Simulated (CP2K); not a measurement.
# GaBH4S2O (SMILES OBS[S][GaH2]), step by step

Wanted: a geometry optimisation (GFN1-xTB), then molecular dynamics (GFN1-xTB) of GaBH4S2O. 

Program for the calculation: CP2K 2026.2.

1 further run of the same task is left out (set aside as unsound or not needed).

### Step 1. The molecule

The species is GaBH4S2O (9 atoms), meant as a singlet with charge 0. As SMILES, `OBS[S][GaH2]`. Geometry: a GFN2-xTB relaxation, a rough one for these elements and not checked as a minimum. This is one conformer, not always the lowest. The run starts from this shape.

Bond lengths: O1–B2 1.306 Å, B2–S3 1.839 Å, S3–S4 2.138 Å, S4–Ga5 2.246 Å, O1–H6 0.970 Å, B2–H7 1.164 Å, Ga5–H8 1.546 Å, Ga5–H9 1.557 Å. Angles: O1–B2–S3 122.2°, B2–S3–S4 101.4°, S3–S4–Ga5 69.7°, O1–B2–H7 121.4°, S3–B2–H7 116.4°, B2–O1–H6 119.1°, S4–Ga5–H8 121.4°, S4–Ga5–H9 117.3°, H8–Ga5–H9 121.3°.

### Step 2. A structure relaxation at GFN1-xTB (run 1)

molecule.inp

```
&GLOBAL
   PROJECT_NAME molecule
   RUN_TYPE GEO_OPT
   PRINT_LEVEL LOW
&END GLOBAL

&FORCE_EVAL
   METHOD QS
   &DFT
      CHARGE 0
      MULTIPLICITY 1
      &QS
         METHOD XTB
         EPS_DEFAULT 1.0E-10
         &XTB
            GFN_TYPE 1
            CHECK_ATOMIC_CHARGES F
         &END XTB
      &END QS
      &POISSON
         PERIODIC NONE
         POISSON_SOLVER ANALYTIC
      &END POISSON
      &SCF
         SCF_GUESS ATOMIC
         EPS_SCF 1.0E-07
         MAX_SCF 100
         ADDED_MOS 2
         &DIAGONALIZATION
            ALGORITHM STANDARD
         &END DIAGONALIZATION
         &MIXING
            METHOD BROYDEN_MIXING
            ALPHA 0.4
            NBUFFER 8
         &END MIXING
         &SMEAR ON
            METHOD FERMI_DIRAC
            ELECTRONIC_TEMPERATURE [K] 300
         &END SMEAR
      &END SCF
      &PRINT
         &MOMENTS
            PERIODIC F
            REFERENCE COM
            MAX_MOMENT 1
         &END MOMENTS
         &MULLIKEN OFF
         &END MULLIKEN
         &HIRSHFELD OFF
         &END HIRSHFELD
      &END PRINT
   &END DFT
   &SUBSYS
      &CELL
         ABC [angstrom] 20.6 19.9 19.2
         PERIODIC NONE
      &END CELL
      &COORD
         SCALED T
         O    0.53919320   0.58855729   0.48127786
         B    0.56124757   0.52702362   0.48209922
         S    0.51273107   0.45544070   0.45106276
         S    0.42670194   0.50490251   0.41560911
         Ga   0.41508932   0.47249548   0.52694818
         H    0.49703058   0.59737035   0.46069349
         H    0.61261068   0.51452010   0.50385651
         H    0.38738932   0.40262965   0.54582943
         H    0.43224709   0.52481256   0.58439089
      &END COORD
   &END SUBSYS
&END FORCE_EVAL

&MOTION
   &GEO_OPT
      OPTIMIZER BFGS
      MAX_ITER 100
      MAX_FORCE 4.5E-04
      RMS_FORCE 3.0E-04
   &END GEO_OPT
   &PRINT
      &TRAJECTORY
         &EACH
            GEO_OPT 1
         &END EACH
      &END TRAJECTORY
      &FORCES ON
         &EACH
            GEO_OPT 1
         &END EACH
      &END FORCES
      &RESTART OFF
      &END RESTART
      &RESTART_HISTORY OFF
      &END RESTART_HISTORY
   &END PRINT
&END MOTION
```

The run is started by

```
$ OMP_NUM_THREADS=1 cp2k.psmp -i molecule.inp > molecule.out 2>&1
```

Output:

```text
CP2K| version string:                                       CP2K version 2026.2
[...]
 GLOBAL| Method name                                                        CP2K
[...]
 GLOBAL| Run type                                                        GEO_OPT
[...]
                             - Atoms:                                          9
[...]
                             - Spherical basis functions:                     43
[...]
 Number of electrons:                                                         28
[...]
     1 NoMix/Diag. 0.40E+00    0.0     0.68142276       -16.9835487532 -1.70E+01
[...]
  *** SCF run converged in    36 steps ***
[...]
 ENERGY| Total FORCE_EVAL ( QS ) energy [hartree]            -17.085732063439700
[...]
 OPT| Step number                                                              0
[...]
 OPT| Total energy [hartree]                                      -17.0857320634
[...]
 OPT| Step number                                                             23
[...]
 OPT| Total energy [hartree]                                      -17.0893162646
[...]
 OPT| Step number                                                             24
[...]
 OPT| Total energy [hartree]                                      -17.0893164337
[...]
 ***                    GEOMETRY OPTIMIZATION COMPLETED                      ***
[...]
    40 Broy./Diag. 0.40E+00    0.0     0.00000002       -17.0893164834 -1.33E-07
  *** SCF run converged in    40 steps ***
[...]
  Fermi energy:                                                -0.30896157172669
[...]
 TB_DIPOLE| Moment [Debye]          0.34610806      -0.43238061       0.03069884
 TB_DIPOLE| Derivative [a.u.]       0.00000000       0.00000000       0.00000000
 ENERGY| Total FORCE_EVAL ( QS ) energy [hartree]            -17.089316483400371
[...]
```

Run time: 4.2 s. Hardware: 1 thread of AMD EPYC 7R43 (Zen 3), shared host; peak memory 0.19 GiB.

Steps, from the record of the run:

| step | energy from the first frame kept (eV) | largest force (eV/Å) |
| --- | --- | --- |
| 1 | 0.0000 | 0.7775 |
| 2 | -0.0167 | 0.0954 |
| 3 | -0.0200 | 0.1546 |
| 4 | -0.0270 | 0.3034 |
| 5 | -0.0314 | 0.2787 |
| 6 | -0.0374 | 0.1524 |
| 7 | -0.0409 | 0.0773 |
| 8 | -0.0436 | 0.1099 |
| 9 | -0.0459 | 0.1435 |
| 10 | -0.0489 | 0.1201 |
| 11 | -0.0518 | 0.0852 |
| 12 | -0.0544 | 0.1088 |
| 13 | -0.0562 | 0.1549 |
| 14 | -0.0574 | 0.1231 |
| 15 | -0.0581 | 0.0744 |
| 16 | -0.0586 | 0.0314 |
| 17 | -0.0589 | 0.0529 |
| 18 | -0.0594 | 0.0855 |
| 19 | -0.0597 | 0.0661 |
| 20 | -0.0600 | 0.0364 |
| 21 | -0.0600 | 0.0150 |
| 22 | -0.0601 | 0.0107 |
| 23 | -0.0601 | 0.0042 |
| 24 | -0.0601 | 0.0041 |
| 25 | -0.0601 | 0.0041 |

After the run. Bond lengths: O1–B2 1.335 Å, B2–S3 1.814 Å, S3–S4 2.153 Å, S4–Ga5 2.249 Å, O1–H6 0.983 Å, B2–H7 1.178 Å, Ga5–H8 1.537 Å, Ga5–H9 1.538 Å. Angles: O1–B2–S3 118.9°, B2–S3–S4 99.7°, S3–S4–Ga5 67.4°, O1–B2–H7 121.3°, S3–B2–H7 119.7°, B2–O1–H6 111.6°, S4–Ga5–H8 117.9°, S4–Ga5–H9 118.1°, H8–Ga5–H9 123.7°.

### Step 3. Molecular dynamics at GFN1-xTB (NVE dynamics) (run 2)

mol.inp

```
&GLOBAL
  PROJECT_NAME mol
  RUN_TYPE MD
  PRINT_LEVEL LOW
  SEED 8447
&END GLOBAL

&FORCE_EVAL
  METHOD Quickstep
  &DFT
    &QS
      METHOD XTB
      EPS_DEFAULT 1.0E-10
      &XTB
        GFN_TYPE 1
        CHECK_ATOMIC_CHARGES F
      &END XTB
    &END QS
    &POISSON
      PERIODIC NONE
      POISSON_SOLVER ANALYTIC
    &END POISSON
    &SCF
      SCF_GUESS ATOMIC
      EPS_SCF 1.0E-07
      MAX_SCF 100
      ADDED_MOS 2
      &DIAGONALIZATION
        ALGORITHM STANDARD
      &END DIAGONALIZATION
      &MIXING
        METHOD BROYDEN_MIXING
        ALPHA 0.4
        NBUFFER 8
      &END MIXING
      &SMEAR ON
        METHOD FERMI_DIRAC
        ELECTRONIC_TEMPERATURE [K] 300
      &END SMEAR
    &END SCF
    &PRINT
      &MOMENTS
        PERIODIC F
        REFERENCE COM
        MAX_MOMENT 1
      &END MOMENTS
      &MULLIKEN OFF
      &END MULLIKEN
      &HIRSHFELD OFF
      &END HIRSHFELD
    &END PRINT
  &END DFT
  &SUBSYS
    &CELL
      ABC 20.9 19.9 19.3
      PERIODIC NONE
    &END CELL
    &COORD
      SCALED T
      O    0.54582739   0.59721196   0.45157308
      B    0.56475356   0.53500040   0.46736526
      S    0.50950639   0.46580829   0.45443194
      S    0.42814634   0.52036588   0.41549034
      Ga   0.40980481   0.47401804   0.51989749
      H    0.50159591   0.59783930   0.43426070
      H    0.61707821   0.52414457   0.48714894
      H    0.38292179   0.40216070   0.52209821
      H    0.41890409   0.51824025   0.58450966
    &END COORD
  &END SUBSYS
&END FORCE_EVAL

&MOTION
  &MD
    ENSEMBLE NVE
    STEPS 50
    TIMESTEP 0.5
    TEMPERATURE 500
  &END MD
  &PRINT
    &TRAJECTORY
      &EACH
        MD 1
      &END EACH
    &END TRAJECTORY
    &FORCES ON
      &EACH
        MD 1
      &END EACH
    &END FORCES
    &RESTART OFF
    &END RESTART
    &RESTART_HISTORY OFF
    &END RESTART_HISTORY
  &END PRINT
&END MOTION
```

The run is started by

```
$ OMP_NUM_THREADS=1 cp2k.psmp mol.inp > mol.out
```

Output:

```text
CP2K| version string:                                       CP2K version 2026.2
[...]
 GLOBAL| Method name                                                        CP2K
[...]
 GLOBAL| Run type                                                             MD
[...]
                             - Atoms:                                          9
[...]
                             - Spherical basis functions:                     43
[...]
 Number of electrons:                                                         28
[...]
     1 NoMix/Diag. 0.40E+00    0.0     0.86228589       -16.9791537668 -1.70E+01
[...]
  *** SCF run converged in    40 steps ***
[...]
 ENERGY| Total FORCE_EVAL ( QS ) energy [hartree]            -17.089316595531809
[...]
 MD| Step number                                                               1
[...]
    52 Broy./Diag. 0.40E+00    0.0     0.00000007       -17.0844975269  1.56E-08
  *** SCF run converged in    52 steps ***
[...]
  Fermi energy:                                                -0.30982849943635
[...]
 TB_DIPOLE| Moment [Debye]          0.51035617       0.17994941      -0.60509389
 TB_DIPOLE| Derivative [a.u.]       0.00061486       0.00005730      -0.00034858
 ENERGY| Total FORCE_EVAL ( QS ) energy [hartree]            -17.084497534775529
[...]
 MD| Temperature [K]                             355.088167           297.320754
[...]
```

Wall time 6.3 s (1 thread of AMD EPYC 7R43 (Zen 3), shared host); peak memory 0.19 GiB.

The path in brief:

| step | potential energy change (eV) | largest force (eV/Å) | temperature (K) |
| --- | --- | --- | --- |
| 0 | 0.0000 | 0.0041 | 500 |
| 3 | 0.0356 | 1.0848 | 461 |
| 6 | 0.0891 | 1.7695 | 402 |
| 9 | 0.1107 | 1.8507 | 378 |
| 12 | 0.1420 | 1.9721 | 343 |
| 15 | 0.2014 | 2.6541 | 278 |
| 18 | 0.2263 | 2.1252 | 251 |
| 21 | 0.2426 | 1.6121 | 232 |
| 24 | 0.2652 | 1.7615 | 208 |
| 27 | 0.2590 | 1.8553 | 215 |
| 30 | 0.2394 | 1.8908 | 236 |
| 33 | 0.2435 | 1.8758 | 232 |
| 36 | 0.2319 | 1.8191 | 245 |
| 39 | 0.1997 | 2.0081 | 280 |
| 42 | 0.2007 | 2.1447 | 279 |
| 45 | 0.1902 | 2.2891 | 291 |
| 48 | 0.1457 | 1.4913 | 339 |
| 50 | 0.1311 | 1.5102 | 355 |

### Step 4. Summary of results

| quantity | value |
| --- | --- |
| run 1, GFN1-xTB: total energy at the end | -17.08932 Eh |
| run 1, GFN1-xTB: dipole moment (from atomic charges alone) | 0.55 D |
| run 1, GFN1-xTB: dispersion energy | -10.24 kJ/mol |
| run 2, GFN1-xTB: potential energy of the last frame | -17.08450 Eh |

The dipole (run 1, GFN1-xTB) comes from point charges on the atoms alone, without atomic dipoles, so it is partial. The optimisation (run 1, GFN1-xTB) took 24 steps and changed the energy by -0.098 eV. The run spans only 25 fs, so it is not equilibrated: the temperature averages 266 K over its second half, against 500 K at the start, as kinetic energy flows into the vibrations of a start near a minimum.
